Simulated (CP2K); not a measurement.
**CH4BFO (SMILES OBCF) at IPEA1-xTB**

What is the vertical ionisation energy of CH4BFO at IPEA1-xTB? 

The calculation is run with CP2K 2026.2.

## Step 1: The molecule

CH4BFO has 8 atoms, charge 0, and is taken as a singlet. SMILES: `OBCF`. The shape is that of a GFN2-xTB optimisation. This is one conformer, not always the lowest.

Bond lengths: O1–B2 1.329 Å, B2–C3 1.596 Å, C3–F4 1.385 Å, O1–H5 0.958 Å, B2–H6 1.178 Å, C3–H7 1.095 Å, C3–H8 1.095 Å. Angles: O1–B2–C3 116.1°, B2–C3–F4 113.1°, O1–B2–H6 123.5°, C3–B2–H6 120.4°, B2–O1–H5 118.0°, B2–C3–H7 112.3°, B2–C3–H8 111.8°, F4–C3–H7 106.0°, F4–C3–H8 105.8°, H7–C3–H8 107.3°.

## Step 2: The energy at IPEA1-xTB

Input file qs.inp:

```
&GLOBAL
    PROJECT_NAME qs
    RUN_TYPE ENERGY
    PRINT_LEVEL MEDIUM
&END

&FORCE_EVAL
    METHOD Quickstep
    &DFT
        CHARGE 0
        MULTIPLICITY 1
        &QS
            METHOD XTB
            EPS_DEFAULT 1.0E-10
            &XTB
                GFN_TYPE TBLITE
                &TBLITE
                    METHOD IPEA1
                &END
                CHECK_ATOMIC_CHARGES F
            &END
        &END
        &POISSON
            PERIODIC NONE
            POISSON_SOLVER ANALYTIC
        &END
        &SCF
            SCF_GUESS ATOMIC
            EPS_SCF 1.0E-06
            MAX_SCF 150
            ADDED_MOS 8
            &DIAGONALIZATION
                ALGORITHM STANDARD
            &END
            &MIXING
                METHOD DIRECT_P_MIXING
                ALPHA 0.4
            &END
            &SMEAR ON
                METHOD FERMI_DIRAC
                ELECTRONIC_TEMPERATURE [K] 300
            &END
        &END
        # extra output
        &PRINT
            &MOMENTS
                PERIODIC F
                REFERENCE COM
                MAX_MOMENT 1
            &END
            &MO ON
                ENERGIES T
                OCCUPATION_NUMBERS T
                NDIGITS 6
                &EACH
                    QS_SCF 0
                &END
                ADD_LAST NUMERIC
            &END
            &HIRSHFELD OFF
            &END
        &END
    &END
    # structure
    &SUBSYS
        # vacuum box
        &CELL
            ABC [angstrom] 17.6 19.6 18.8
            PERIODIC NONE
        &END
        &COORD
            O     -0.243850     1.099940    -1.143260
            B      0.103930     0.633890     0.051440
            C     -0.039490    -0.941860     0.258340
            F      0.407570    -1.371160     1.496940
            H     -0.172260     2.042840    -1.295720
            H      0.495740     1.316860     0.927310
            H      0.530980    -1.512130    -0.482210
            H     -1.082630    -1.268380     0.187150
        &END
        &TOPOLOGY
            &CENTER_COORDINATES
            &END
        &END
    &END
&END
```

Started as:

```bash
$ OMP_NUM_THREADS=1 cp2k.psmp qs.inp > qs.out
```

Output:

```text
CP2K| version string:                                       CP2K version 2026.2
[...]
 GLOBAL| Method name                                                        CP2K
[...]
 GLOBAL| Run type                                                         ENERGY
[...]
                             - Atoms:                                          8
[...]
                             - Spherical basis functions:                     28
[...]
 Number of electrons:                                                         24
[...]
  *** SCF run converged in    14 steps ***
[...]
  Fermi energy:                                                -0.29859955905734
[...]
 TB_DIPOLE| Moment [Debye]         -0.57437935       1.51255700      -1.92528595
 TB_DIPOLE| Derivative [a.u.]       0.00000000       0.00000000       0.00000000
[...]
 ENERGY| Total FORCE_EVAL ( QS ) energy [hartree]            -16.447420503136694
[...]
```

It took 1.4 s on 1 thread of Intel Xeon Platinum 8259CL at 2.50GHz (Skylake/Cascade Lake), shared host; peak memory 0.19 GiB.

## Step 3: The doublet cation

Input file calc.inp:

```
&GLOBAL
  PROJECT calc
  RUN_TYPE ENERGY
  PRINT_LEVEL MEDIUM
&END

&FORCE_EVAL
  METHOD QUICKSTEP
  &DFT
    CHARGE 1
    MULTIPLICITY 2
    LSD T
    &QS
      METHOD XTB
      EPS_DEFAULT 1.0E-10
      &XTB
        GFN_TYPE TBLITE
        &TBLITE
          METHOD IPEA1
        &END
        CHECK_ATOMIC_CHARGES F
      &END
    &END
    &POISSON
      PERIODIC NONE
      POISSON_SOLVER ANALYTIC
    &END
    &SCF
      SCF_GUESS ATOMIC
      EPS_SCF 1.0E-06
      MAX_SCF 150
      ADDED_MOS 4
      &DIAGONALIZATION
        ALGORITHM STANDARD
      &END
      &MIXING
        METHOD DIRECT_P_MIXING
        ALPHA 0.4
      &END
      &SMEAR ON
        METHOD FERMI_DIRAC
        ELECTRONIC_TEMPERATURE [K] 300
      &END
    &END
    &PRINT
      &MOMENTS
        PERIODIC F
        REFERENCE COM
        MAX_MOMENT 1
      &END
      &MO ON
        ENERGIES T
        OCCUPATION_NUMBERS T
        NDIGITS 6
        &EACH
          QS_SCF 0
        &END
        ADD_LAST NUMERIC
      &END
      &HIRSHFELD OFF
      &END
    &END
  &END
  &SUBSYS
    &CELL
      ABC [angstrom] 17.6 19.6 18.8
      PERIODIC NONE
    &END
    &COORD
      O     -0.243850     1.099940    -1.143260
      B      0.103930     0.633890     0.051440
      C     -0.039490    -0.941860     0.258340
      F      0.407570    -1.371160     1.496940
      H     -0.172260     2.042840    -1.295720
      H      0.495740     1.316860     0.927310
      H      0.530980    -1.512130    -0.482210
      H     -1.082630    -1.268380     0.187150
    &END
    &TOPOLOGY
      &CENTER_COORDINATES
      &END
    &END
  &END
&END
```

Started as:

```bash
$ OMP_NUM_THREADS=1 cp2k.psmp -i calc.inp > calc.out 2>&1
```

Output:

```text
CP2K| version string:                                       CP2K version 2026.2
[...]
 GLOBAL| Method name                                                        CP2K
[...]
 GLOBAL| Run type                                                         ENERGY
[...]
                             - Atoms:                                          8
[...]
                             - Spherical basis functions:                     28
[...]
 Number of electrons:                                                         12
[...]
  *** SCF run converged in    18 steps ***
[...]
  Fermi energy:                                                -0.69216067435603
[...]
 TB_DIPOLE| Moment [Debye]         -0.55367738       2.30557315      -1.94936434
 TB_DIPOLE| Derivative [a.u.]       0.00000000       0.00000000       0.00000000
[...]
 ENERGY| Total FORCE_EVAL ( QS ) energy [hartree]            -15.866231925715047
[...]
```

It took 1.4 s on 1 thread of Intel Xeon Platinum 8259CL at 2.50GHz (Skylake/Cascade Lake), shared host; peak memory 0.19 GiB.

## Step 4: Results

At IPEA1-xTB:

| quantity | value |
| --- | --- |
| singlet CH4BFO: total energy | -16.44742 Eh |
| singlet CH4BFO: dipole moment (from atomic charges alone) | 2.51 D |
| singlet CH4BFO: HOMO energy | -12.95 eV |
| singlet CH4BFO: LUMO energy | -7.23 eV |
| singlet CH4BFO: HOMO–LUMO gap | 5.72 eV |
| doublet cation: total energy | -15.86623 Eh |
| doublet cation: HOMO energy (highest over α and β) | -18.99 eV |
| doublet cation: LUMO energy (lowest over α and β) | -18.68 eV |
| vertical ionisation energy (to the doublet cation) | 15.815 eV |

**Reading.** Removing an electron at fixed nuclei costs 15.81 eV (1526 kJ/mol). No empirical shift is applied, and without it xTB methods put this difference several eV too high. The dipole (singlet CH4BFO) comes from point charges on the atoms alone, without atomic dipoles, so it is partial.
